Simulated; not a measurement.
# TePd4: from a guess to a relaxed structure, part 2 of 2

Where does this trial cell of TePd4 go when cell and atoms are let free?

DFT PBE, scalar-relativistic, plane waves, PAW. Earlier steps stand in the parts before.

### 4 Spin check on a coarse mesh

The input, input.yaml:

```yaml
crystal:
  lattice:
    - [-2.9648497837, 2.9648497837, 2.9648497837]
    - [2.9648497837, -2.9648497837, 2.9648497837]
    - [2.9648497837, 2.9648497837, -2.9648497837]
  atoms:
    - { symbol: Te, position: [0.0, 0.0, 0.0] }
    - { symbol: Pd, position: [0.5, 0.5, 0.5], spin: 1.0 }
    - { symbol: Pd, position: [0.5, 0.0, 0.0], spin: 1.0 }
    - { symbol: Pd, position: [0.0, 0.0, 0.5], spin: 1.0 }
    - { symbol: Pd, position: [0.0, 0.5, 0.0], spin: 1.0 }
basis:
  ecutwfc: 420
kpoints:
  mp_grid: { grid: [4, 4, 4] }
hamiltonian:
  xc: pbe
scf:
  occupations: { method: gaussian, width: 0.1 }
  lower_state_search: "off"
output:
  forces: true
  stress: true
  eigenvalues: true
  populations: true
magnetization:
  spin_polarized: true
```

Started as:

```sh
> dft run input.yaml --threads 1 --pin off --max-ram 2560MiB --backend cpu --events-out ev --progress --plain --runs-dir out
```

The program printed (excerpt; [...] marks lines left out):

```text
[...]
SCF converged after 15 iterations
Magnetization: -0.0000 μB (44.0000 up, 44.0000 down)
Absolute magnetization: 0.0000 μB (∫|ρ↑−ρ↓|, with the PAW one-centre terms)
Spin contamination: 0.0000 ħ² per cell (⟨S²⟩ above its minimum at these occupations)
Per-site moments (μB) at R_I (Å): [(-2.385509708467275e-6, 1.0591495328242115), (-3.4684844445568744e-6, 1.0591495328242115), (-3.4684844441750476e-6, 1.0591495328242115), (-3.468484444331184e-6, 1.0591495328242115), (-3.468484444647371e-6, 1.0591495328242115)]
Free energy (F): -34870.785316 eV
[...]
E sigma→0 (E₀):  -34870.768070 eV
Entropy (-TS):   -0.034491 eV (-6.898 meV/atom)
Fermi energy:    13.236509 eV
[...]
--- Forces (eV/Å), atoms counted from 1 ---
  atom   1  Te    -0.00000000     0.00000000     0.00000000
  atom   2  Pd     0.00000000     0.00000000     0.00000000
  atom   3  Pd     0.00000000    -0.00000000    -0.00000000
  atom   4  Pd     0.00000000     0.00000000    -0.00000000
  atom   5  Pd     0.00000000    -0.00000000     0.00000000
[...]
--- Stress (GPa, compression-positive) ---
       -0.020092      -0.000000      -0.000000
       -0.000000      -0.020092       0.000000
       -0.000000       0.000000      -0.020092
  P = ⅓ Tr σ = -0.0201 GPa (-0.201 kbar)
--- Band table (eV; the first three rows and the last of 16) ---
[...]
--- Löwdin populations: 5 sites ---
  site symbol       q [e]    m [muB]
     0     Te     16.8385    -0.0000
     1     Pd     17.4900    -0.0000
     2     Pd     17.4900    -0.0000
     3     Pd     17.4900    -0.0000
     4     Pd     17.4900    -0.0000
  spilling = 0.013655 (of n_electrons = 88.000000)
```

Run time: 16 s. Hardware: 1 thread of Intel Xeon at 2.50GHz (Skylake/Cascade Lake), shared host; peak memory 0.43 GiB.

By site:

| atom | Löwdin electrons |
| --- | --- |
| Te1 | 16.84 |
| Pd2 | 17.49 |
| Pd3 | 17.49 |
| Pd4 | 17.49 |
| Pd5 | 17.49 |

The Löwdin counts miss 1.20 of the 88 electrons, which the atomic orbitals do not span, so they are no charges.

The same cell is solved with trial moments on Pd. The largest site moment that stays is 0.00 μB and the cell's total 0.00 μB. The workflow keeps spin only above 0.25 μB on a site, so the next run goes without spin.

### 5 Final relaxation

The end of the coarse run is made exact in the group found at a tolerance of 0.06 Å and reduced to its primitive cell.

The input, input.yaml:

```yaml
crystal:
  lattice:
    - [-2.9648497837, 2.9648497837, 2.9648497837]
    - [2.9648497837, -2.9648497837, 2.9648497837]
    - [2.9648497837, 2.9648497837, -2.9648497837]
  atoms:
    - { symbol: Te, position: [0.0, 0.0, 0.0] }
    - { symbol: Pd, position: [0.5, 0.5, 0.5] }
    - { symbol: Pd, position: [0.5, 0.0, 0.0] }
    - { symbol: Pd, position: [0.0, 0.0, 0.5] }
    - { symbol: Pd, position: [0.0, 0.5, 0.0] }
basis:
  ecutwfc: 420
kpoints:
  mp_grid: { grid: [10, 10, 10] }
hamiltonian:
  xc: pbe
scf:
  occupations: { method: gaussian, width: 0.1 }
output:
  forces: true
  stress: true
  eigenvalues: true
  write_density: true
  write_potential: true
  elf: true
  volumetric_format: npy
relax:
  adjacent_minimum: "off"
  f_tol: 0.01
  max_steps: 80
  cell: { stress_tol: 0.05 }
```

Started as:

```sh
> dft run input.yaml --threads 1 --pin off --max-ram 2560MiB --backend cpu --events-out ev --progress --plain --runs-dir out
```

The program printed (excerpt; [...] marks lines left out):

```text
Warning: RAYON_NUM_THREADS=1 ignored (pool sized by the plan → 1); use --threads N
[...]
[... 4 set-up lines as earlier in the session ...]
[...]
Crystal: 5 atoms, lattice volume = 104.248 Å³
Basis set: ecut = 420 eV, 2093 PW (Γ), exchange–correlation on 72×72×72 points (8 copies of the dense FFT grid, shifted against one another)
Bands: 53, of which v1, the nominal top of the filled ones, is band 44 counted from 1 (43 counted from 0)
Symmetry: 48 space group operations
Space group: Im-3m (ITA 229), of the structure as read, at distance tolerance 4.7e-5 Å
k-points: 47 of 1000
[...]
SCF iter   1: F=—  HF=-34870.824851 eV  |F-HF|=—  |Δ(HF+E_count)|=         —  Δρ=5.15e-3  dr2=2.94e-2  ethr=1.77e-3  ⟨swp⟩=6.4  Hψ=9659  notcnv=0  defer=47
[...]
  atom   5  Pd     0.00000000    -0.00000000    -0.00000000
[...]
--- Stress (GPa, compression-positive) ---
       -0.000154       0.000000       0.000000
       -0.000000      -0.000154      -0.000000
       -0.000000       0.000000      -0.000154
  P = ⅓ Tr σ = -0.0002 GPa (-0.002 kbar)
--- Band table (eV; the first three rows and the last of 47) ---
[...]
--- Relaxed structure (3 steps of the walk, 3 accepted, 1 SCFs on fresh bases) ---
  F+E_penalty+E_count = -34870.82098996 eV   max|allowed force component| = 1.452e-29 eV/Å   (the final SCF, on the basis selected at the relaxed cell)
  cell:  # Å, volume = 104.3545 Å³
    - [-2.9658586464113537, 2.9658586464113537, 2.9658586464113537]
    - [2.9658586464113537, -2.9658586464113537, 2.9658586464113537]
    - [2.9658586464113537, 2.9658586464113537, -2.9658586464113537]
  atoms:
    - { symbol: Te, position: [-7.823810158282706e-38, -2.1356887190450644e-37, 8.035264486157736e-38] }
    - { symbol: Pd, position: [0.5, 0.5, 0.5] }
    - { symbol: Pd, position: [0.5, 0.0, 0.0] }
    - { symbol: Pd, position: [0.0, 0.0, 0.5] }
    - { symbol: Pd, position: [0.0, 0.5, 0.0] }
```

Run time: 1.7 min. Hardware: 1 thread of Intel Xeon at 2.50GHz (Skylake/Cascade Lake), shared host; peak memory 0.53 GiB.

The steps of the relaxation:

```csv
step,energy from step 1 (eV/cell),largest force component (eV/Å),pressure (GPa),volume (Å³)
1,0.0000,0.0000,0.10,104.25
2,0.0000,0.0000,-0.07,104.43
3,0.0000,0.0000,0.00,104.35
4,0.0000,0.0000,0.00,104.35
```

Step 1 is the start. Step 4 repeats the geometry before it on a plane-wave basis chosen anew for that cell, so its energy need not be comparable with the rows above.

Lengths and angles in the start's conventional setting:

|  | before | after | change |
| --- | --- | --- | --- |
| a (Å) | 5.930 | 5.932 | 0.0 % |
| b (Å) | 5.930 | 5.932 | 0.0 % |
| c (Å) | 5.930 | 5.932 | 0.0 % |
| volume (Å³/atom) | 20.85 | 20.87 | +0.1 % |
| shortest distance (Å) | 2.568 | 2.569 | 0.0 % |
| space group (0.01 Å) | Im-3m | Im-3m | same |

The run keeps the 48 symmetry operations of the start, so it could not have lowered the symmetry.

Axes a, b and c in the maps are those of this run's conventional cell (a, b, c = 5.932, 5.932, 5.932 Å).

Density in a lattice plane of the grid's cell (edges 5.93 and 5.93 Å, at 0.250 of the third edge), which holds Pd.

Values in e/Å³, 12 rows by 12 columns:
```
 0.18  0.23  0.47  0.75  0.43  0.14  0.08  0.14  0.43  0.75  0.47  0.23
 0.21  0.47  3.46  7.83  3.46  0.43  0.15  0.43  3.47  7.83  3.46  0.47
 0.21  0.75  7.83 13.42  7.83  0.75  0.21  0.75  7.83 13.42  7.83  0.75
 0.15  0.43  3.46  7.83  3.46  0.47  0.21  0.47  3.46  7.83  3.47  0.43
 0.08  0.14  0.43  0.75  0.47  0.23  0.18  0.23  0.47  0.75  0.43  0.14
 0.05  0.08  0.15  0.21  0.21  0.18  0.18  0.18  0.21  0.21  0.15  0.08
 0.08  0.14  0.43  0.75  0.47  0.23  0.18  0.23  0.47  0.75  0.43  0.14
 0.15  0.43  3.47  7.83  3.46  0.47  0.21  0.47  3.46  7.83  3.46  0.43
 0.21  0.75  7.83 13.42  7.83  0.75  0.21  0.75  7.83 13.42  7.83  0.75
 0.21  0.47  3.46  7.83  3.47  0.43  0.15  0.43  3.46  7.83  3.46  0.47
 0.18  0.23  0.47  0.75  0.43  0.14  0.08  0.14  0.43  0.75  0.47  0.23
 0.18  0.18  0.21  0.21  0.15  0.08  0.05  0.08  0.15  0.21  0.21  0.18
```
Columns run along the first of these edges and rows up along the second, over one cell in 12 and 12 even steps from the bottom left corner. Atoms in the plane (fractional): Pd at (0.25, 0.25), Pd at (0.75, 0.25), Pd at (0.25, 0.75), Pd at (0.75, 0.75).

ELF in the same plane.

Values, 12 rows by 12 columns:
```
0.29 0.23 0.23 0.28 0.24 0.16 0.12 0.16 0.24 0.28 0.23 0.23
0.22 0.23 0.52 0.52 0.53 0.24 0.17 0.24 0.53 0.52 0.52 0.23
0.19 0.28 0.52 0.28 0.52 0.28 0.19 0.28 0.52 0.28 0.52 0.28
0.17 0.24 0.53 0.52 0.52 0.23 0.22 0.23 0.52 0.52 0.53 0.24
0.12 0.16 0.24 0.28 0.23 0.23 0.29 0.23 0.23 0.28 0.24 0.16
0.09 0.12 0.17 0.19 0.22 0.29 0.33 0.29 0.22 0.19 0.17 0.12
0.12 0.16 0.24 0.28 0.23 0.23 0.29 0.23 0.23 0.28 0.24 0.16
0.17 0.24 0.53 0.52 0.52 0.23 0.22 0.23 0.52 0.52 0.53 0.24
0.19 0.28 0.52 0.28 0.52 0.28 0.19 0.28 0.52 0.28 0.52 0.28
0.22 0.23 0.52 0.52 0.53 0.24 0.17 0.24 0.53 0.52 0.52 0.23
0.29 0.23 0.23 0.28 0.24 0.16 0.12 0.16 0.24 0.28 0.23 0.23
0.33 0.29 0.22 0.19 0.17 0.12 0.09 0.12 0.17 0.19 0.22 0.29
```
Columns run along the first of these edges and rows up along the second, over one cell in 12 and 12 even steps from the bottom left corner. Atoms in the plane (fractional): Pd at (0.25, 0.25), Pd at (0.75, 0.25), Pd at (0.25, 0.75), Pd at (0.75, 0.75).

Both are smooth fields of the valence electrons: close to the nuclei they are not physical.

Outside the cores ELF peaks at 0.49 beside Te, off the lines to its neighbours, 1.1 Å from Te.

### 6 Changed: hubbard.sites [{species: Pd, l: d, u_eff: 4.0}], hubbard.double_counting fll, scf.algorithm density_mixing

The input, input.yaml:

```yaml
crystal:
  lattice:
    - [-2.9658586464, 2.9658586464, 2.9658586464]
    - [2.9658586464, -2.9658586464, 2.9658586464]
    - [2.9658586464, 2.9658586464, -2.9658586464]
  atoms:
    - { symbol: Te, position: [0.0, 0.0, 0.0] }
    - { symbol: Pd, position: [0.5, 0.5, 0.5] }
    - { symbol: Pd, position: [0.5, 0.0, 0.0] }
    - { symbol: Pd, position: [0.0, 0.0, 0.5] }
    - { symbol: Pd, position: [0.0, 0.5, 0.0] }
basis:
  ecutwfc: 420
kpoints:
  mp_grid: { grid: [10, 10, 10] }
hamiltonian:
  xc: pbe
  hubbard: { sites: [{ species: Pd, l: d, u_eff: 4.0 }], double_counting: fll }
scf:
  occupations: { method: gaussian, width: 0.1 }
  algorithm: density_mixing
output:
  forces: true
  eigenvalues: true
  stress: true
```

Started as:

```sh
> dft run input.yaml --threads 1 --pin off --max-ram 2560MiB --backend cpu --events-out ev --progress --plain --runs-dir out
```

The program printed (excerpt; [...] marks lines left out):

```text
Warning: RAYON_NUM_THREADS=1 ignored (pool sized by the plan → 1); use --threads N
Te: projections on atomic orbitals take those of the free atom [Kr] 4d10 5s2 5p4, of charge +0.00 (hamiltonian.pseudopotentials.projection_atoms); the dataset's partial waves leave at most 7.8e-6 of an orbital's norm unspanned inside its sphere
Pd: projections on atomic orbitals take those of the free atom [Ar 3d10] 4s2 4p6 4d10, of charge +0.00 (hamiltonian.pseudopotentials.projection_atoms); the dataset's partial waves leave at most 1.0e-5 of an orbital's norm unspanned inside its sphere
[...]
[... 4 set-up lines as earlier in the session ...]
[...]
Crystal: 5 atoms, lattice volume = 104.355 Å³
[...]
SCF iter   7: F=-34867.565847 eV  HF=-34867.565847 eV  |F-HF|=2.35e-8  |Δ(HF+E_count)|=   2.55e-7  Δρ=6.82e-6  dr2=4.50e-8  ethr=1.14e-10  ⟨swp⟩=12.2  Hψ=12036  notcnv=0
[...]
SCF converged after 7 iterations
Free energy (F): -34867.565847 eV
[...]
E sigma→0 (E₀):  -34867.560923 eV
Entropy (-TS):   -0.009849 eV (-1.970 meV/atom)
Fermi energy:    12.452026 eV
[...]
--- Forces (eV/Å), atoms counted from 1 ---
  atom   1  Te    -0.00000000    -0.00000000    -0.00000000
  atom   2  Pd     0.00000000    -0.00000000     0.00000000
  atom   3  Pd     0.00000000    -0.00000000    -0.00000000
  atom   4  Pd     0.00000000     0.00000000    -0.00000000
  atom   5  Pd     0.00000000    -0.00000000     0.00000000
[...]
--- Stress (GPa, compression-positive) ---
        0.297394       0.000000      -0.000000
        0.000000       0.297394      -0.000000
        0.000000      -0.000000       0.297394
  P = ⅓ Tr σ = 0.2974 GPa (2.974 kbar)
--- Band table (eV; the first three rows and the last of 47) ---
[...]
Occupation matrices written to <dir>
```

Run time: 30 s. Hardware: 1 thread of Intel Xeon at 2.50GHz (Skylake/Cascade Lake), shared host; peak memory 0.63 GiB.

| run | ending | energy change | pressure (GPa) | gap (eV) | force (eV/Å) | cycles | time |
| --- | --- | --- | --- | --- | --- | --- | --- |
| step 5 | converged | 0 | 0.0 | 0.00 | 0.00 | - | 1.7 min |
| variant | converged | +651.0 meV/atom (Hubbard term changed: no physical gain or loss) | 0.3 | 0.00 | 0.00 | 7 | 30 s |

Changing the Hubbard U, double counting of the Hubbard term and solver moves the energy by +651.0 meV/atom. The U term adds an energy of its own, so the shift says nothing about which run is better.

### 7 Outcome

This closing draws on all 2 parts. Changes of volume or cell count from the first structure of part 1.

| quantity | value |
| --- | --- |
| symmetry at the end (tolerance 0.05 Å) | space group Im-3m (No. 229) |
| conventional cell | a = 5.932 Å, b = 5.932 Å, c = 5.932 Å, α = 90.00°, β = 90.00°, γ = 90.00° |
| volume | 20.87 Å³/atom |
| energy over the elements | +0.11 eV/atom |
| gap on the mesh | none (metal) |

What this shows: The symmetry goes from space group I-43m (No. 217) to space group Im-3m (No. 229), and the volume per atom shrinks by 13.7 % from the first guess. The formation energy is positive, so the separate elements lie lower. No finished test with a distortion of lower symmetry is shown, so the end may be a saddle point. The runs treat Te without spin-orbit coupling. Where forces pass 15 eV/Å atoms stand far too close, the PAW spheres overlap strongly and those numbers are rough. Other magnetic orders were not searched.
